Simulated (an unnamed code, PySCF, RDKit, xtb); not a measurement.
# GaSnHCl2O: from the formula to a structure, part 2 of 2

Only the formula GaSnHCl2O is given. Aim: find the structure of lowest free energy at 600 K, then its properties.

xtb, the unnamed code and PySCF; isolated molecules.

## Step 10: c471 at MP2/def2-TZVPP

input.yaml

```yaml
basis:
  gaussian:
    orbitals: def2-TZVPP
crystal:
  periodic: [false, false, false]
  atoms:
    - {symbol: Cl, position_ang: [-0.518587, 1.402289, -1.653235]}
    - {symbol: Cl, position_ang: [2.148575, 0.340841, 0.484472]}
    - {symbol: Ga, position_ang: [-0.230880, -1.168973, -0.703953]}
    - {symbol: O, position_ang: [-0.941996, -0.074711, 0.939003]}
    - {symbol: Sn, position_ang: [0.137200, 1.811592, 0.765787]}
    - {symbol: H, position_ang: [-0.863254, -0.525108, 1.794496]}
correlation:
  method: mp2
  frozen_orbitals: {O: 1, H: 0, Ga: 9, Cl: 5, Sn: 4}
```

Launch:

```
dft run input.yaml --threads 2 --pin off --max-ram 4350MiB --events-out events.jsonl --progress --plain --runs-dir runs
```

Output:

```text
Warning: RAYON_NUM_THREADS=2 ignored (pool sized by the plan → 2); use --threads N
Functional definition: HF
  name "HF"
  exchange = exact_x
  correlation = 0
1574 factors; integrals over basis functions are off by at most 1.0e-3 eV
mean field evaluation 1: about -85202.7972 eV, gradient 4.2e1 eV
mean field evaluation 2: about -85202.9952 eV, gradient 4.2e1 eV
mean field evaluation 4: about -85206.7301 eV, gradient 3.5e0 eV
mean field evaluation 8: about -85206.7993 eV, gradient 3.4e-1 eV
mean field evaluation 16: about -85206.8015 eV, gradient 1.1e-6 eV
mean field -85206.80147350 eV, -3131.2921989069 hartree, gradient 1.1e-6 eV, S^2 0.000000; 0 other end points of the search recorded, 0 dependent functions left out
24 core orbitals not correlated: weight in the atoms' cores, before any rotation towards them, 1.000 or more for the frozen orbitals, at most 0.000 for the correlated occupied ones
reference -85206.80147350 eV, -3131.2921989069 hartree; 24, 24 occupied and 179, 179 virtual orbitals, 1574 factors
second order -31.03491144 eV of doubles, -0.00000000 eV of singles
Total energy: -85237.83638495 eV, -3132.4327108662 hartree
```

It took 9.3 s on 2 threads of Intel Xeon 6975P-C (Granite Rapids), shared host; peak memory 0.67 GiB.

## Step 11: c121a at CCSD(T)/def2-SVP

input.yaml

```yaml
crystal:
  periodic: [false, false, false]
  atoms:
    - symbol: Cl
      position_ang: [-0.877434, 1.597234, 0.126682]
    - symbol: Cl
      position_ang: [-0.333203, 3.079126, 3.218801]
    - symbol: Ga
      position_ang: [-1.247274, 3.959678, 1.009017]
    - symbol: O
      position_ang: [1.763846, 0.511971, 2.129071]
    - symbol: Sn
      position_ang: [-0.205412, 0.511699, 2.477251]
    - symbol: H
      position_ang: [2.138940, 1.287645, 1.688469]
basis:
  gaussian:
    orbitals: def2-SVP
correlation:
  method: ccsd_t
  frozen_orbitals: {O: 1, H: 0, Ga: 9, Cl: 5, Sn: 4}
```

Launch:

```
dft run input.yaml --threads 2 --pin off --max-ram 4350MiB --events-out events.jsonl --progress --plain --runs-dir runs
```

Output, shortened:

```text
Warning: RAYON_NUM_THREADS=2 ignored (pool sized by the plan → 2); use --threads N
[... 2 set-up lines as earlier in the session ...]
[...]
1158 factors; integrals over basis functions are off by at most 4.6e-4 eV
[...]
mean field -85188.28109118 eV, -3130.6115874099 hartree, gradient 1.4e-6 eV, S^2 0.000000; 0 other end points of the search recorded, 0 dependent functions left out
24 core orbitals not correlated: weight in the atoms' cores, before any rotation towards them, 1.000 or more for the frozen orbitals, at most 0.000 for the correlated occupied ones
reference -85188.28109118 eV, -3130.6115874099 hartree; 24, 24 occupied and 65, 65 virtual orbitals, 1158 factors
second order -20.07263841 eV of doubles, -0.00000000 eV of singles
cycle   1  -20.17822895 eV  change   -1.1e-1 eV  update   1.3e-1
[...]
cycle  10  -20.90022604 eV  change   -1.2e-5 eV  update   2.5e-5
perturbative correction -0.60192804 eV, -0.0221204474 hartree
Total energy: -85209.78324526 eV, -3131.4017769976 hartree
```

It took 14 s on 2 threads of Intel Xeon 6975P-C (Granite Rapids), shared host.

## Step 12: The ranking

Energies in kcal/mol from c471; G adds the thermal terms to the CCSD(T)/def2-SVP + MP2/def2-TZVPP - MP2/def2-SVP energy.

| label | SMILES | spin | B3LYP-D3(BJ)/def2-SVP | HF/def2-SVP | MP2/def2-SVP | CCSD(T)/def2-SVP + MP2/def2-TZVPP - MP2/def2-SVP | G | share at equilibrium | T1 |
| --- | --- | --- | --- | --- | --- | --- | --- | --- | --- |
| c471 | [Cl][Sn]([Cl])[OH][Ga] ‡ | singlet | 0.0 | 0.0 | 0.0 | 0.0 | 0.0 | 86.7 % | 0.012 |
| c033 | [Cl][GaH]1[O][Sn][Cl]1 ‡ | singlet | 14.9 | 6.1 | -1.1 | 3.1 | 2.3 | 13.1 % | 0.016 |
| c121a | [OH][Sn]1[Cl][Ga][Cl]1 ‡ | singlet | 11.7 | 11.5 | 12.9 | 9.7 | 7.2 | 0.2 % | 0.013 |

‡ marks the bonded skeleton alone, with all bonds drawn single: no Lewis structure was assigned that passes a check against the bond lengths.

Lowest found: c471, `[Cl][Sn]([Cl])[OH][Ga]` ‡, a singlet of point group C1. Bond lengths: Ga3–O4 2.098 Å, Cl1–Sn5 2.540 Å, Cl2–Sn5 2.508 Å, O4–Sn5 2.180 Å, O4–H6 0.970 Å. Angles: Ga3–O4–Sn5 102.8°, Cl1–Sn5–Cl2 90.3°, Cl1–Sn5–O4 79.0°, Cl2–Sn5–O4 84.2°, Ga3–O4–H6 114.9°, Sn5–O4–H6 115.6°.

```xyz
6

Cl   -0.5186    1.4023   -1.6532
Cl    2.1486    0.3408    0.4845
Ga   -0.2309   -1.1690   -0.7040
O    -0.9420   -0.0747    0.9390
Sn    0.1372    1.8116    0.7658
H    -0.8633   -0.5251    1.7945
```

‡ marks the bonded skeleton alone, with all bonds drawn single: no Lewis structure was assigned that passes a check against the bond lengths.

## Step 13: Density, orbitals and dipole (PBE0/def2-TZVPD)

input.yaml

```yaml
basis:
  gaussian:
    orbitals: def2-TZVPD
crystal:
  periodic: [false, false, false]
  atoms:
    - {symbol: Cl, position_ang: [-0.518587, 1.402289, -1.653235]}
    - {symbol: Cl, position_ang: [2.148575, 0.340841, 0.484472]}
    - {symbol: Ga, position_ang: [-0.230880, -1.168973, -0.703953]}
    - {symbol: O, position_ang: [-0.941996, -0.074711, 0.939003]}
    - {symbol: Sn, position_ang: [0.137200, 1.811592, 0.765787]}
    - {symbol: H, position_ang: [-0.863254, -0.525108, 1.794496]}
output:
  forces: true
  orbitals: {seedname: orbitals}
hamiltonian:
  xc: {name: PBE0}
```

Launch:

```
dft run input.yaml --threads 2 --pin off --max-ram 4350MiB --events-out events.jsonl --progress --plain --runs-dir runs
```

Output, shortened:

```text
Warning: RAYON_NUM_THREADS=2 ignored (pool sized by the plan → 2); use --threads N
Functional definition: PBE0
  name "PBE0"
[...]
1763 factors; their error is unknown
[...]
mean field -85307.91769356 eV, -3135.0081514549 hartree, gradient 3.8e-5 eV, S^2 0.000000; 0 other end points of the search recorded, 0 dependent functions left out
[...]
reference -85307.91774166 eV, -3135.0081532227 hartree; 48, 48 occupied and 203, 203 virtual orbitals, 1763 factors
Total energy: -85307.91774166 eV, -3135.0081532227 hartree
Atom 0 at    -0.518587     1.402289    -1.653235 Å, force     0.101279    -0.023041     0.366156 eV/Å
Atom 1 at     2.148575     0.340841     0.484472 Å, force    -0.305936     0.208690     0.025123 eV/Å
Atom 2 at    -0.230880    -1.168973    -0.703953 Å, force     0.010586     0.231082     0.102783 eV/Å
Atom 3 at    -0.941996    -0.074711     0.939003 Å, force     0.155110     0.124246     0.190419 eV/Å
Atom 4 at     0.137200     1.811592     0.765787 Å, force     0.022311    -0.711161    -0.382197 eV/Å
Atom 5 at    -0.863254    -0.525108     1.794496 Å, force     0.016649     0.170184    -0.302284 eV/Å
Dipole moment:    -0.375118    -0.048646     0.574506 e Å
```

Run time: 14 s. Hardware: 2 threads of Intel Xeon 6975P-C (Granite Rapids), shared host; peak memory 1.1 GiB.

## Step 14: Frequencies after a tight-binding relaxation (GFN2-xTB)

start.xyz

```xyz
6
c471
Cl    -0.518587     1.402289    -1.653235
Cl     2.148575     0.340841     0.484472
Ga    -0.230880    -1.168973    -0.703953
O     -0.941996    -0.074711     0.939003
Sn     0.137200     1.811592     0.765787
H     -0.863254    -0.525108     1.794496
```

Launch:

```
xtb start.xyz --gfn 2 --ohess tight
```

Output, shortened:

```text
* xtb version 6.7.1
[...]
          :  # basis functions                  45          :
[...]
          :  # electrons                        28          :
[...]
          :  Hamiltonian                  GFN2-xTB          :
[...]
          :  net charge                          0          :
          :  unpaired electrons                  0          :
[...]
   *** convergence criteria satisfied after 16 iterations ***
[...]
   *** GEOMETRY OPTIMIZATION CONVERGED AFTER 22 ITERATIONS ***
[...]
   *** convergence criteria satisfied after 3 iterations ***
[...]
         ::                     SUMMARY                     ::
         :::::::::::::::::::::::::::::::::::::::::::::::::::::
         :: total energy             -17.238238941565 Eh    ::
         :: gradient norm              0.000239089452 Eh/a0 ::
         :: HOMO-LUMO gap              4.433920083359 eV    ::
         ::.................................................::
         :: SCC energy               -17.257187729488 Eh    ::
         :: -> isotropic ES            0.029642973471 Eh    ::
         :: -> anisotropic ES         -0.002115725062 Eh    ::
         :: -> anisotropic XC         -0.004578001692 Eh    ::
         :: -> dispersion             -0.006837351003 Eh    ::
         :: repulsion energy           0.018948787922 Eh    ::
         :: add. restraining           0.000000000000 Eh    ::
         :: total charge              -0.000000000000 e     ::
         :::::::::::::::::::::::::::::::::::::::::::::::::::::
[...]
        14        2.0000           -0.3883735             -10.5682 (HOMO)
        15                         -0.2254294              -6.1342 (LUMO)
[...]
     #   Z          covCN         q      C6AA      α(0)
     1  17 Cl       1.385    -0.287   108.367    15.926
     2  17 Cl       0.805    -0.224   106.112    15.758
     3  31 Ga       1.327     0.309   263.799    39.507
     4   8 O        2.021    -0.576    24.532     6.689
     5  50 Sn       2.132     0.502   427.531    44.032
     6   1 H        0.806     0.276     0.797     1.402
[...]
          | TOTAL ENERGY              -17.238238941657 Eh   |
          | TOTAL ENTHALPY            -17.214150934903 Eh   |
          | TOTAL FREE ENERGY         -17.260899937964 Eh   |
          | GRADIENT NORM               0.000237442006 Eh/α |
[...]
```

## Step 15: Electronic excitations (TD-CAM-B3LYP/def2-SVPD)

An in-house driver calls PySCF's response routines at TD-CAM-B3LYP/def2-SVPD; it has no typed input.

Output:

```text
coarse grid: 35728 points
cycle   1  E = -3132.1098307945  dE = -2.074e+01  |g| = 3.008e+00  |ddm| = 1.070e+01
cycle   2  E = -3065.4891739216  dE =  6.662e+01  |g| = 9.898e+00  |ddm| = 2.672e+01
cycle   3  E = -3134.9031704417  dE = -6.941e+01  |g| = 9.361e-01  |ddm| = 2.519e+01
cycle   4  E = -3134.9926371443  dE = -8.947e-02  |g| = 8.141e-01  |ddm| = 3.133e+00
cycle   5  E = -3135.0894036443  dE = -9.677e-02  |g| = 1.977e-01  |ddm| = 7.528e-01
cycle   6  E = -3135.1003416852  dE = -1.094e-02  |g| = 7.688e-02  |ddm| = 2.940e-01
cycle   7  E = -3135.1017376544  dE = -1.396e-03  |g| = 2.596e-02  |ddm| = 1.208e-01
cycle   8  E = -3135.1018688306  dE = -1.312e-04  |g| = 6.542e-03  |ddm| = 3.831e-02
cycle   9  E = -3135.1018810378  dE = -1.221e-05  |g| = 1.905e-03  |ddm| = 1.331e-02
cycle  10  E = -3135.1018830356  dE = -1.998e-06  |g| = 7.497e-04  |ddm| = 5.628e-03
final grid: 67408 points
cycle  11  E = -3135.1018887702  dE = -2.207e-07  |g| = 6.553e-04  |ddm| = 2.883e-03
cycle  12  E = -3135.1018887556  dE =  1.458e-08  |g| = 7.946e-04  |ddm| = 1.867e-03
cycle  13  E = -3135.1018888981  dE = -1.424e-07  |g| = 1.343e-04  |ddm| = 9.053e-04
cycle  14  E = -3135.1018889024  dE = -4.337e-09  |g| = 3.213e-05  |ddm| = 1.608e-04
cycle  15  E = -3135.1018889033  dE = -8.654e-10  |g| = 9.366e-06  |ddm| = 1.286e-04
converged SCF energy = -3135.1018889033

Static polarisability (au): isotropic 106.576, principal 93.218 107.584 118.925

Singlet excitations
state   eV       nm        f      main configurations
  1   4.6337    267.6   0.00059   H->L 0.95
  2   5.1412    241.2   0.00275   H->L+1 0.88
  3   5.5300    224.2   0.12946   H->L+2 0.81
  4   5.6170    220.7   0.10466   H->L+3 0.80, H->L+2 0.09
  5   5.8431    212.2   0.09284   H-1->L 0.87
  6   6.0139    206.2   0.02122   H-2->L 0.75
  7   6.1273    202.3   0.37378   H->L+4 0.80
  8   6.1425    201.8   0.03971   H-3->L 0.79

Triplet excitations (Tamm-Dancoff, eV): 3.9270 3.9796 4.2494
```

The roots found:

| excited state | energy (eV) | strength |
| --- | --- | --- |
| 1 | 4.634 | 0.0006 |
| 2 | 5.141 | 0.0027 |
| 3 | 5.530 | 0.1295 |
| 4 | 5.617 | 0.1047 |
| 5 | 5.843 | 0.0928 |
| 6 | 6.014 | 0.0212 |
| 7 | 6.127 | 0.3738 |
| 8 | 6.143 | 0.0397 |

## Step 16: The cation at the same geometry (PBE0/def2-TZVPD)

Edit input.yaml of step 13 so:

```diff
@@ -1,4 +1,3 @@
 basis:
-  gaussian:
-    orbitals: def2-TZVPD
+  gaussian: {orbitals: def2-TZVPD}
 crystal:
@@ -12,6 +11,4 @@
     - {symbol: H, position_ang: [-0.863254, -0.525108, 1.794496]}
-output:
-  forces: true
-  orbitals: {seedname: orbitals}
-hamiltonian:
-  xc: {name: PBE0}
+total_charge: 1
+magnetization: {spin_polarized: true, initial_magnetization: 1}
+hamiltonian: {xc: pbe0}
```

Launch:

```
dft run input.yaml --threads 2 --pin off --max-ram 4350MiB --events-out events.jsonl --progress --plain --runs-dir runs
```

Output:

```text
Warning: RAYON_NUM_THREADS=2 ignored (pool sized by the plan → 2); use --threads N
[... 2 set-up lines as earlier in the session ...]
  parameter a = 0.25
  parameter kappa = 0.804
  parameter beta = 0.06672455060314922
  exchange = (1 - a)*pbe_x(kappa = kappa, mu = beta*pi^2/3) + a*exact_x
  correlation = pbe_c(beta = beta)
1763 factors; their error is unknown
mean field evaluation 1: about -85283.0029 eV, gradient 6.4e1 eV
mean field evaluation 2: about -85175.7478 eV, gradient 1.4e2 eV
mean field evaluation 4: about -85297.3229 eV, gradient 1.8e1 eV
mean field evaluation 8: about -85298.8461 eV, gradient 3.3e-1 eV
mean field evaluation 16: about -85299.1494 eV, gradient 4.3e-3 eV
mean field -85299.14941223 eV, -3134.6859230592 hartree, gradient 6.4e-5 eV, S^2 0.758983; 2 other end points of the search recorded, 0 dependent functions left out
reference -85299.14946688 eV, -3134.6859250677 hartree; 48, 47 occupied and 203, 204 virtual orbitals, 1763 factors
Total energy: -85299.14946688 eV, -3134.6859250677 hartree
```

It took 26 s on 2 threads of Intel Xeon 6975P-C (Granite Rapids), shared host; peak memory 1.4 GiB.

Difference from the parent: 8.77 eV.

## Step 17: The anion at the same geometry (PBE0/def2-TZVPD)

Edit input.yaml of step 16 so:

```diff
@@ -1,3 +1 @@
-basis:
-  gaussian: {orbitals: def2-TZVPD}
 crystal:
@@ -11,4 +9,12 @@
     - {symbol: H, position_ang: [-0.863254, -0.525108, 1.794496]}
-total_charge: 1
-magnetization: {spin_polarized: true, initial_magnetization: 1}
-hamiltonian: {xc: pbe0}
+basis:
+  gaussian:
+    orbitals: def2-TZVPD
+total_charge: -1
+magnetization:
+  spin_polarized: true
+  initial_magnetization: 1
+hamiltonian:
+  xc: pbe0
+scf:
+  lower_state_search: "off"
```

Launch:

```
dft run input.yaml --threads 2 --pin off --max-ram 4350MiB --events-out events.jsonl --progress --plain --runs-dir runs
```

Output, shortened:

```text
Warning: RAYON_NUM_THREADS=2 ignored (pool sized by the plan → 2); use --threads N
[... 2 set-up lines as earlier in the session ...]
[...]
1763 factors; their error is unknown
[...]
mean field -85308.24438136 eV, -3135.0201570103 hartree, gradient 5.3e-6 eV, S^2 0.753477; 0 other end points of the search recorded, 0 dependent functions left out
reference -85308.24441694 eV, -3135.0201583178 hartree; 49, 48 occupied and 202, 203 virtual orbitals, 1763 factors
Total energy: -85308.24441694 eV, -3135.0201583178 hartree
Checks for a lower state left out: stability, starts, cluster_reference, orbital_swaps, neighbouring_geometries, increment
```

Run time: 17 s. Hardware: 2 threads of Intel Xeon 6975P-C (Granite Rapids), shared host; peak memory 1.2 GiB.

Parent less the species with the added electron: 0.33 eV.

## Step 18: The triplet at the same geometry (PBE0/def2-TZVPD)

input.yaml

```yaml
crystal:
  periodic: [false, false, false]
  atoms:
    - symbol: Cl
      position_ang: [-0.518587, 1.402289, -1.653235]
    - symbol: Cl
      position_ang: [2.148575, 0.340841, 0.484472]
    - symbol: Ga
      position_ang: [-0.230880, -1.168973, -0.703953]
    - symbol: O
      position_ang: [-0.941996, -0.074711, 0.939003]
    - symbol: Sn
      position_ang: [0.137200, 1.811592, 0.765787]
    - symbol: H
      position_ang: [-0.863254, -0.525108, 1.794496]
basis:
  gaussian:
    orbitals: def2-TZVPD
magnetization:
  spin_polarized: true
  initial_magnetization: 2
hamiltonian:
  xc: pbe0
```

Launch:

```
dft run input.yaml --threads 2 --pin off --max-ram 4350MiB --events-out events.jsonl --progress --plain --runs-dir runs
```

Output, shortened:

```text
Warning: RAYON_NUM_THREADS=2 ignored (pool sized by the plan → 2); use --threads N
[... 7 set-up lines as earlier in the session ...]
1763 factors; their error is unknown
mean field evaluation 1: about -85295.7881 eV, gradient 4.5e1 eV
mean field evaluation 2: about -85213.1122 eV, gradient 1.3e2 eV
mean field evaluation 4: about -85302.7195 eV, gradient 1.5e1 eV
mean field evaluation 8: about -85303.7347 eV, gradient 3.2e-1 eV
mean field evaluation 16: about -85303.7765 eV, gradient 1.2e0 eV
mean field evaluation 32: about -85303.8646 eV, gradient 2.7e0 eV
mean field evaluation 64: about -85304.0177 eV, gradient 7.3e-1 eV
mean field -85304.12511271 eV, -3134.8687766795 hartree, gradient 6.7e-6 eV, S^2 2.003707; 10 other end points of the search recorded, 0 dependent functions left out
reference -85304.12516092 eV, -3134.8687784512 hartree; 49, 47 occupied and 202, 204 virtual orbitals, 1763 factors
Total energy: -85304.12516092 eV, -3134.8687784512 hartree
```

Wall time 2.1 min (2 threads of Intel Xeon 6975P-C (Granite Rapids), shared host); peak memory 2.1 GiB.

It lies 3.79 eV above the singlet.

## Step 19: What came out

This closing draws on all 2 parts.

| quantity | value |
| --- | --- |
| lowest structure found | [Cl][Sn]([Cl])[OH][Ga] ‡, singlet, C1 |
| next finalist | [Cl][GaH]1[O][Sn][Cl]1 ‡, singlet, 2.3 kcal/mol higher in G |
| share at equilibrium, among the finalists | 86.7 % |
| funnel | 72 starts, 46 minima at GFN2-xTB, 18 screening runs, 6 relaxed, 3 ranked |
| harmonic wavenumbers, lowest and highest (B3LYP-D3(BJ)/def2-SVP) | 46 and 3792 cm⁻¹ |
| rotational constants, same geometry | 0.04973, 0.02758, 0.02331 cm⁻¹ |
| dipole moment (PBE0/def2-TZVPD) | 3.30 D |
| HOMO energy (PBE0/def2-TZVPD) | -6.98 eV |
| LUMO energy (PBE0/def2-TZVPD) | -1.71 eV |
| HOMO–LUMO gap (PBE0/def2-TZVPD) | 5.28 eV |
| lowest excitation (TD-CAM-B3LYP/def2-SVPD) | 4.63 eV (f = 0.001) |
| strongest of the states computed, same level | 6.13 eV (f = 0.374) |
| lowest triplet excitation, same level, Tamm-Dancoff | 3.93 eV |
| vertical ionisation energy | 8.77 eV |
| vertical electron affinity | 0.33 eV |
| vertical triplet less singlet | +3.79 eV |

What this shows: The search ends on `[Cl][Sn]([Cl])[OH][Ga]` ‡. The margin, 2.3 kcal/mol, is modest. B3LYP-D3(BJ)/def2-SVP and HF/def2-SVP already put its bonding pattern lowest among the structures in one piece; MP2/def2-SVP favours the singlet [Cl][GaH]1[O][Sn][Cl]1 ‡. Spin-orbit coupling, which matters for elements this heavy, is left out. 3 minima inside the window were never screened. The search is not exhaustive (a finite list of starts, one conformer a finalist), so a lower isomer can't be ruled out. Patterns outside the rules of the enumeration were met only by chance.

‡ marks the bonded skeleton alone, with all bonds drawn single: no Lewis structure was assigned that passes a check against the bond lengths.
